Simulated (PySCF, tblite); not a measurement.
**C4H10B2BrP: geometry, infrared bands and NMR shifts**

Wanted: the infrared bands and NMR shifts of C4H10B2BrP (`C=C[C@@H](C)BPBBr`), by calculation.

The runs use tblite 0.8.0 and PySCF 2.14.0, with density-fitted response routines of our own; the level of theory stands in each step. All values are computed, except where a source is named. Atoms are numbered from 0 throughout.

### 1 The starting structure

18 atoms, charge 0, multiplicity 1; geometry from: force field or distance geometry start.

Bonds of the start (Å): C0–C1 1.33, C1–C2 1.52, C2–C3 1.53, C2–B4 1.59, B4–P5 1.92, P5–B6 1.94, B6–Br7 2.00, C0–H8 1.08, C0–H9 1.09, C1–H10 1.08, C2–H11 1.11, C3–H12 1.11, C3–H13 1.11, C3–H14 1.12, B4–H15 1.18, P5–H16 1.45, B6–H17 1.17.

### 2 Relaxing the molecule with GFN2-xTB

What the job is given:

```
{"job": {"kind": "relax", "xc": "GFN2-xTB", "basis": "xTB"}, "charge": 0, "multiplicity": 1}
C     -0.793900     1.692000    -1.230700
C     -0.840700     0.368400    -1.120400
C     -0.810400    -0.320400     0.237300
C     -1.923000    -1.366700     0.297800
B      0.611800    -0.986000     0.475000
P      1.788500    -0.308200     1.835100
B      2.431400     1.161100     0.749800
Br     3.890200     0.862200    -0.584200
H     -0.788300     2.147400    -2.213400
H     -0.784800     2.336400    -0.350700
H     -0.835600    -0.244800    -2.014200
H     -1.001100     0.419700     1.047500
H     -2.919100    -0.895200     0.165100
H     -1.776200    -2.154300    -0.477100
H     -1.927500    -1.852900     1.307400
H      1.013300    -1.787800    -0.286600
H      2.881600    -1.196800     1.477600
H      1.775000     2.132300     0.673200
```

Launch:

```
$ OMP_NUM_THREADS=1 python probes_run.py task.json out
```

This one command runs all jobs of the session in turn.

What it wrote:

```text
step      E/eV     max force
  0    -617.58286    1.820
  1    -617.75541    1.483
  2    -617.90248    1.055
  3    -617.94377    0.645
  4    -617.96789    0.340
  5    -617.98028    0.279
  6    -617.98939    0.301
  7    -617.99999    0.208
  8    -618.00451    0.181
  9    -618.00801    0.168
 10    -618.01253    0.228
 11    -618.02051    0.330
 12    -618.03220    0.353
 13    -618.04653    0.306
 14    -618.06127    0.291
 15    -618.07390    0.268
 16    -618.08632    0.346
 17    -618.09956    0.306
 18    -618.10829    0.218
 19    -618.11470    0.231
 20    -618.12063    0.204
 21    -618.12611    0.192
 22    -618.13206    0.194
 23    -618.13798    0.207
 24    -618.14407    0.293
 25    -618.15067    0.298
 26    -618.15896    0.228
 27    -618.16612    0.188
 28    -618.17175    0.164
 29    -618.17560    0.138
 30    -618.17932    0.153
 31    -618.18436    0.211
 32    -618.19055    0.182
 33    -618.19569    0.245
 34    -618.20097    0.195
 35    -618.20571    0.178
 36    -618.21269    0.187
 37    -618.21761    0.154
 38    -618.22108    0.106
 39    -618.22287    0.098
 40    -618.22427    0.096
 41    -618.22555    0.077
 42    -618.22656    0.058
 43    -618.22716    0.054
 44    -618.22765    0.056
 45    -618.22826    0.056
 46    -618.22889    0.055
 47    -618.22937    0.052
 48    -618.22976    0.054
 49    -618.23021    0.053
 50    -618.23070    0.052
 51    -618.23106    0.045
 52    -618.23127    0.030
 53    -618.23145    0.030
 54    -618.23168    0.032
 55    -618.23191    0.031
 56    -618.23212    0.032
 57    -618.23229    0.029
 58    -618.23248    0.031
 59    -618.23275    0.037
 60    -618.23308    0.040
 61    -618.23343    0.043
 62    -618.23376    0.048
 63    -618.23410    0.046
 64    -618.23443    0.041
 65    -618.23473    0.035
 66    -618.23495    0.033
 67    -618.23513    0.035
 68    -618.23528    0.031
 69    -618.23544    0.028
 70    -618.23560    0.031
 71    -618.23576    0.031
 72    -618.23592    0.031
 73    -618.23607    0.026
 74    -618.23621    0.025
 75    -618.23633    0.026
 76    -618.23646    0.032
 77    -618.23659    0.032
 78    -618.23676    0.036
 79    -618.23699    0.052
 80    -618.23733    0.057
 81    -618.23775    0.048
 82    -618.23820    0.046
 83    -618.23858    0.041
 84    -618.23889    0.050
 85    -618.23928    0.056
 86    -618.23985    0.061
 87    -618.24055    0.067
 88    -618.24106    0.050
 89    -618.24136    0.031
 90    -618.24160    0.033
 91    -618.24181    0.043
 92    -618.24203    0.051
 93    -618.24235    0.042
 94    -618.24295    0.061
 95    -618.24346    0.061
 96    -618.24410    0.067
 97    -618.24465    0.046
 98    -618.24509    0.068
 99    -618.24556    0.066
100    -618.24621    0.057
101    -618.24693    0.047
102    -618.24734    0.068
103    -618.24779    0.058
104    -618.24837    0.055
105    -618.25013    0.062
106    -618.25089    0.086
107    -618.25176    0.079
108    -618.25252    0.074
109    -618.25337    0.042
110    -618.25421    0.064
111    -618.25452    0.070
112    -618.25486    0.030
113    -618.25498    0.027
114    -618.25516    0.032
115    -618.25540    0.043
116    -618.25567    0.046
117    -618.25589    0.041
118    -618.25606    0.027
119    -618.25621    0.034
120    -618.25635    0.036
121    -618.25648    0.033
122    -618.25663    0.026
123    -618.25682    0.023
124    -618.25707    0.033
125    -618.25730    0.036
126    -618.25749    0.032
127    -618.25766    0.034
128    -618.25787    0.034
129    -618.25819    0.052
130    -618.25861    0.065
131    -618.25908    0.074
132    -618.25954    0.060
133    -618.25992    0.077
134    -618.26035    0.050
135    -618.26073    0.045
136    -618.26111    0.028
137    -618.26122    0.027
138    -618.26141    0.028
139    -618.26156    0.029
140    -618.26171    0.026
141    -618.26184    0.029
142    -618.26194    0.023
143    -618.26203    0.017
144    -618.26211    0.022
145    -618.26217    0.020
146    -618.26223    0.016
147    -618.26231    0.017
148    -618.26238    0.020
149    -618.26246    0.022
150    -618.26254    0.022
151    -618.26260    0.014
152    -618.26264    0.012
153    -618.26265    0.006
```

Along the way: (not every step is listed)

| step | energy from step 0 (eV) | largest force (eV/Å) |
| --- | --- | --- |
| 0 | 0.0000 | 1.8196 |
| 1 | -0.1726 | 1.4834 |
| 2 | -0.3196 | 1.0545 |
| 3 | -0.3609 | 0.6453 |
| 4 | -0.3850 | 0.3404 |
| 5 | -0.3974 | 0.2791 |
| 6 | -0.4065 | 0.3013 |
| 7 | -0.4171 | 0.2081 |
| 8 | -0.4216 | 0.1811 |
| 22 | -0.5492 | 0.1935 |
| 36 | -0.6298 | 0.1875 |
| 50 | -0.6478 | 0.0517 |
| 64 | -0.6516 | 0.0409 |
| 78 | -0.6539 | 0.0359 |
| 92 | -0.6592 | 0.0508 |
| 106 | -0.6680 | 0.0865 |
| 120 | -0.6735 | 0.0362 |
| 134 | -0.6775 | 0.0496 |
| 148 | -0.6795 | 0.0200 |
| 149 | -0.6796 | 0.0217 |
| 150 | -0.6797 | 0.0219 |
| 151 | -0.6797 | 0.0145 |
| 152 | -0.6798 | 0.0124 |
| 153 | -0.6798 | 0.0057 |

Distances of close pairs at the start and the end, largest changes first:

| bond | before (Å) | after (Å) | change (Å) |
| --- | --- | --- | --- |
| P5–B6 | 1.937 | 1.814 | -0.122 |
| B6–Br7 | 1.999 | 1.877 | -0.122 |
| B4–P5 | 1.922 | 1.816 | -0.106 |
| P5–H16 | 1.453 | 1.376 | -0.078 |
| C3–H14 | 1.121 | 1.088 | -0.033 |
| C3–H13 | 1.115 | 1.088 | -0.027 |
| C3–H12 | 1.110 | 1.089 | -0.021 |
| C2–H11 | 1.114 | 1.096 | -0.018 |

The final coordinates are the input of the step that follows.

### 3 Infrared spectrum with GFN2-xTB

What the job is given:

```
{"job": {"kind": "ir", "xc": "GFN2-xTB", "basis": "xTB"}, "charge": 0, "multiplicity": 1}
C     -0.590653     1.411738    -1.562105
C     -0.918180     0.185872    -1.194040
C     -0.797708    -0.355609     0.205519
C     -2.037814    -1.184600     0.561020
B      0.555006    -1.193555     0.172402
P      2.069148    -0.492355     0.889649
B      2.338221     1.294347     1.052677
Br     4.072774     2.004507     0.947295
H     -0.688260     1.747300    -2.580568
H     -0.220321     2.137976    -0.856536
H     -1.283040    -0.522265    -1.926397
H     -0.738059     0.492924     0.896790
H     -2.934839    -0.570114     0.507478
H     -2.149045    -2.020524    -0.125794
H     -1.950943    -1.581275     1.570182
H      0.596560    -2.253642    -0.320710
H      3.214106    -1.118487     0.454103
H      1.454287     2.024081     1.297381
```

What it wrote:

```text
mode    cm-1     km/mol
  1      23.6      0.43
  2      40.0      0.30
  3      63.0      0.71
  4      85.4      1.48
  5     133.2      4.18
  6     158.3      2.89
  7     208.9      2.55
  8     233.1     15.59
  9     241.2      1.23
 10     279.2      6.35
 11     349.9      1.76
 12     440.4     40.47
 13     473.4      5.54
 14     608.7      4.02
 15     626.7     20.09
 16     672.7     87.72
 17     684.2     15.63
 18     755.6      6.75
 19     828.9     44.08
 20     856.8     44.40
 21     877.3     23.05
 22     884.4     20.74
 23     915.4      6.60
 24     987.4      8.32
 25    1021.1     22.99
 26    1024.5    121.28
 27    1044.1    185.71
 28    1075.9     44.79
 29    1103.0     42.12
 30    1152.5     43.16
 31    1230.3     20.05
 32    1285.1     12.37
 33    1309.2      2.73
 34    1409.2      0.38
 35    1414.6      2.43
 36    1501.6      3.99
 37    1504.3      2.58
 38    1697.9     11.75
 39    2398.7     63.96
 40    2628.8     48.41
 41    2645.9     90.58
 42    2923.8     46.58
 43    3019.7     38.53
 44    3031.0     33.15
 45    3037.0     28.42
 46    3056.9     42.06
 47    3096.8     21.24
 48    3122.4     55.26
```

Which atoms move in the most intense modes:

| cm⁻¹ | km/mol | atoms |
| --- | --- | --- |
| 673 | 87.7 | H15 36 %, B4 23 %, H17 16 % |
| 1024 | 121.3 | B4 36 %, H15 28 % |
| 1044 | 185.7 | H17 66 %, B6 23 % |
| 2399 | 64.0 | H16 97 % |
| 2629 | 48.4 | H17 92 % |
| 2646 | 90.6 | H15 92 % |
| 2924 | 46.6 | H11 93 % |
| 3122 | 55.3 | H8 66 %, H9 23 % |

### 4 Nuclear shieldings: PBE0/pcSseg-1

The job, as its differences from that of step 3:

```diff
@@ -1,2 +1,2 @@
-{"job": {"kind": "ir", "xc": "GFN2-xTB", "basis": "xTB"}, "charge": 0, "multiplicity": 1}
+{"job": {"kind": "nmr", "xc": "PBE0", "basis": "pcSseg-1"}, "charge": 0, "multiplicity": 1}
 C     -0.590653     1.411738    -1.562105
```

With the program's defaults for keys left out, this is: GIAO PBE0/pcSseg-1 NMR shielding, non-relativistic, gas phase.

What it wrote:

```text
coarse grid: 69544 points
cycle   1  E = -3122.5965324813  dE = -3.719e-01  |g| = 7.739e-01  |ddm| = 3.842e+00
cycle   2  E = -3122.5968649764  dE = -3.325e-04  |g| = 5.191e-01  |ddm| = 7.931e-01
cycle   3  E = -3122.6394656576  dE = -4.260e-02  |g| = 1.449e-01  |ddm| = 6.047e-01
cycle   4  E = -3122.6447091352  dE = -5.243e-03  |g| = 5.029e-02  |ddm| = 2.097e-01
cycle   5  E = -3122.6453669753  dE = -6.578e-04  |g| = 1.341e-02  |ddm| = 5.787e-02
cycle   6  E = -3122.6454131204  dE = -4.615e-05  |g| = 2.529e-03  |ddm| = 1.269e-02
cycle   7  E = -3122.6454145696  dE = -1.449e-06  |g| = 9.495e-04  |ddm| = 3.020e-03
final grid: 145968 points
cycle   8  E = -3122.6454423713  dE =  7.499e-08  |g| = 1.195e-03  |ddm| = 2.942e-03
cycle   9  E = -3122.6454420666  dE =  3.048e-07  |g| = 1.613e-03  |ddm| = 2.460e-03
cycle  10  E = -3122.6454427458  dE = -6.792e-07  |g| = 1.622e-04  |ddm| = 1.416e-03
cycle  11  E = -3122.6454427527  dE = -6.924e-09  |g| = 1.865e-05  |ddm| = 1.451e-04
cycle  12  E = -3122.6454427528  dE = -1.019e-10  |g| = 8.670e-06  |ddm| = 3.424e-05
converged SCF energy = -3122.6454427528

GIAO shielding tensors (ppm)
atom      isotropic    diamagn.    paramagn.     s11        s22        s33       span
  0 C       60.250     255.548    -195.298    -53.468     74.028    160.190    213.658
  1 C       40.706     259.627    -218.921    -79.774     54.675    147.217    226.990
  2 C      143.910     248.874    -104.964    115.957    141.881    173.892     57.935
  3 C      166.035     245.469     -79.434    152.221    161.192    184.694     32.473
  4 B       32.281     196.176    -163.895    -40.097     12.726    124.214    164.312
  5 P      344.735     971.832    -627.097    176.728    395.836    461.641    284.913
  6 B       31.826     194.276    -162.450    -33.326      8.554    120.251    153.577
  7 Br    2137.832    3122.103    -984.271   1514.168   2027.300   2872.028   1357.860
  8 H       26.279      29.818      -3.539     23.534     25.501     29.802      6.268
  9 H       26.332      33.433      -7.101     22.499     26.547     29.952      7.453
 10 H       25.974      33.159      -7.185     24.017     25.317     28.588      4.571
 11 H       28.406      35.108      -6.702     25.483     28.112     31.621      6.138
 12 H       30.314      29.223       1.091     25.956     28.261     36.725     10.769
 13 H       30.393      29.863       0.530     26.641     28.453     36.084      9.442
 14 H       30.398      29.280       1.117     25.947     28.381     36.865     10.919
 15 H       24.489      31.182      -6.693     19.171     26.243     28.053      8.881
 16 H       27.037      31.395      -4.359     22.206     27.023     31.881      9.675
 17 H       23.814      30.470      -6.656     20.641     22.896     27.905      7.263
```

It took 1.7 min on 1 thread of Arm Neoverse N1, shared host; peak memory 0.97 GiB.

Shifts follow as δ = σ(reference) − σ, with reference shieldings (ppm) from runs at the same level and on the same kind of geometry: 1H TMS 31.72, 13C TMS 186.9, 31P H3PO4 318.4, 11B BF3·OEt2 100.1, 79Br HBr 2622. The references are single molecules in the gas phase, so shifts against H2O, NH3, PH3, H3PO4 or CFCl3 are not on the usual liquid scales and can be off by tens of ppm. Atoms listed in one row are averaged.

| atoms | environment | σ (ppm) | δ (ppm) | δ scaled to CDCl3 |
| --- | --- | --- | --- | --- |
| C1 | alkene CH | 40.7 | 146.2 | 140.8 |
| C0 | terminal =CH2 carbon | 60.3 | 126.7 | 121.7 |
| C2 | allylic sp3 CH bonded to B | 143.9 | 43.0 | 40.1 |
| C3 | methyl carbon | 166.0 | 20.9 | 18.5 |
| H17 | hydrogen on a boron bonded to Br, P | 23.81 | 7.90 | – |
| H15 | hydrogen on a boron bonded to C, P | 24.49 | 7.23 | – |
| H10 | hydrogen on an alkene CH | 25.97 | 5.74 | 5.52 |
| H8 | hydrogen on a terminal =CH2 carbon | 26.28 | 5.44 | 5.23 |
| H9 | hydrogen on a terminal =CH2 carbon | 26.33 | 5.38 | 5.18 |
| H16 | hydrogen on a phosphorus bonded to 2 B | 27.04 | 4.68 | – |
| H11 | hydrogen on an allylic sp3 CH bonded to B | 28.41 | 3.31 | 3.23 |
| H12, H13, H14 | hydrogen on a methyl carbon | 30.37 | 1.35 | 1.38 |
| B6 | boron bonded to Br, P, H | 31.8 | 68.2 | – |
| B4 | boron bonded to C, P, H | 32.3 | 67.8 | – |
| P5 | phosphorus bonded to 2 B, H | 344.7 | -26.4 | – |
| Br7 | bromine bonded to B | 2138 | 484 | – |

The scaled column applies a straight-line fit of computed shieldings to shifts measured in CDCl3, with any fitted terms for Cl, Br or S neighbours (root-mean-square error 0.16 ppm for H, 1.9 ppm for C).

The run also stored atomic charges by several schemes (e):

| atoms | Mulliken | IAO | Hirshfeld | ESP fit |
| --- | --- | --- | --- | --- |
| C0 | -0.13 | -0.32 | -0.10 | -0.42 |
| C1 | -0.22 | -0.12 | -0.03 | -0.19 |
| C2 | -0.47 | -0.23 | -0.09 | 0.19 |
| C3 | -0.20 | -0.41 | -0.11 | -0.59 |
| B4 | 0.23 | -0.10 | 0.09 | 0.10 |
| P5 | -0.20 | 0.31 | 0.04 | -0.22 |
| B6 | 0.16 | -0.25 | 0.04 | 0.04 |
| Br7 | -0.21 | 0.02 | -0.03 | -0.06 |

Mayer bond orders: C0–C1 1.97, C1–C2 0.97, C2–C3 1.04, C2–B4 0.93, B4–P5 1.19, P5–B6 1.22, B6–Br7 1.15.

Orbitals, density, ELF and potential are computed afterwards from the orbital file.

Frontier orbitals at PBE0/pcSseg-1, with the share of their density that lies nearest to each atom:

| orbital | energy (eV) | lies on |
| --- | --- | --- |
| HOMO | -7.21 | P5 34 %; C0 17 %; C1 13 % |
| LUMO | -2.20 | B4, B6 about 30 % each; Br7 9 %; H15, H17 about 6 % each |

ELF in a plane through or near 5 of the atoms.

Values, 10 rows by 14 columns:
```
0.00 0.00 0.00 0.00 0.00 0.00 0.00 0.00 0.00 0.00 0.00 0.00 0.00 0.00
0.00 0.00 0.00 0.00 0.00 0.00 0.00 0.00 0.00 0.00 0.00 0.00 0.00 0.00
0.00 0.00 0.00 0.00 0.12 0.37 0.20 0.02 0.00 0.00 0.00 0.00 0.00 0.00
0.00 0.00 0.07 0.01 0.63 0.41 0.80 0.26 0.02 0.34 0.33 0.00 0.00 0.00
0.00 0.24 0.85 0.53 0.48 0.41 0.92 0.51 0.32 0.99 0.97 0.01 0.00 0.00
0.00 0.28 0.66 0.72 0.35 0.47 0.04 0.60 0.75 0.02 0.02 0.00 0.00 0.00
0.00 0.08 0.62 0.61 0.04 0.01 0.39 0.83 0.68 0.17 0.00 0.00 0.00 0.00
0.00 0.00 0.00 0.00 0.00 0.01 0.46 0.68 0.47 0.08 0.00 0.00 0.00 0.00
0.00 0.00 0.00 0.00 0.00 0.00 0.01 0.66 0.13 0.00 0.00 0.00 0.00 0.00
0.00 0.00 0.00 0.00 0.00 0.00 0.00 0.00 0.00 0.00 0.00 0.00 0.00 0.00
```
The map spans 14.5 Å across and 11.2 Å up, centred on the molecule. Atoms in the plane (x, y in Å): C0 (0.3, -2.1), C1 (1.0, -1.0), B4 (-0.1, 1.2), P5 (-1.8, 1.4), H13 (2.7, 1.0).

On the surface of density 0.002 e/bohr³ the electrostatic potential runs from -0.50 V near C0 to 0.78 V near H16.

### 5 Summary of results

```
                                                              quantity                                               value
                             strongest single infrared mode (GFN2-xTB)                               1044 cm⁻¹, 186 km/mol
                                          zero-point energy (GFN2-xTB)                                       83.1 kcal/mol
                                13C shifts against TMS (PBE0/pcSseg-1)                        146.2, 126.7, 43.0, 20.9 ppm
1H shifts against TMS (PBE0/pcSseg-1, means over atoms taken as alike)  7.90, 7.23, 5.74, 5.44, 5.38, 4.68, 3.31, 1.35 ppm
                           11B shifts against BF3·OEt2 (PBE0/pcSseg-1)                                      68.2, 67.8 ppm
                              31P shifts against H3PO4 (PBE0/pcSseg-1)                                           -26.4 ppm
                               79Br shifts against HBr (PBE0/pcSseg-1)                                             484 ppm
                                 surface potential, least and greatest                                  -0.50 V and 0.78 V
```

What this shows: The optimisation took 153 steps and gained 0.680 eV; among the close pairs (by a distance rule), P5–B6 changed most, from 1.937 to 1.814 Å. All 48 modes are real, so the xTB geometry is a minimum. The strongest single mode, at 1044 cm⁻¹, moves mainly H17. Unscaled tight-binding wavenumbers are off by several per cent, some by more. Its intensities can rank the bands wrongly. C1 (alkene CH) lies farthest downfield among carbon, at 146.2 ppm; as expected for a trigonal carbon in a double bond. At PBE0/pcSseg-1: The largest span, 1358 ppm, is at Br7, where the paramagnetic term is -984 ppm. At PBE0/pcSseg-1, counted by nearest atom on the grid, the HOMO lies on P5 34 %; C0 17 %, the LUMO on B4, B6 about 30 % each; Br7 9 %. Spin-orbit coupling is left out, which matters for shieldings and couplings at and beside the heavy atoms.
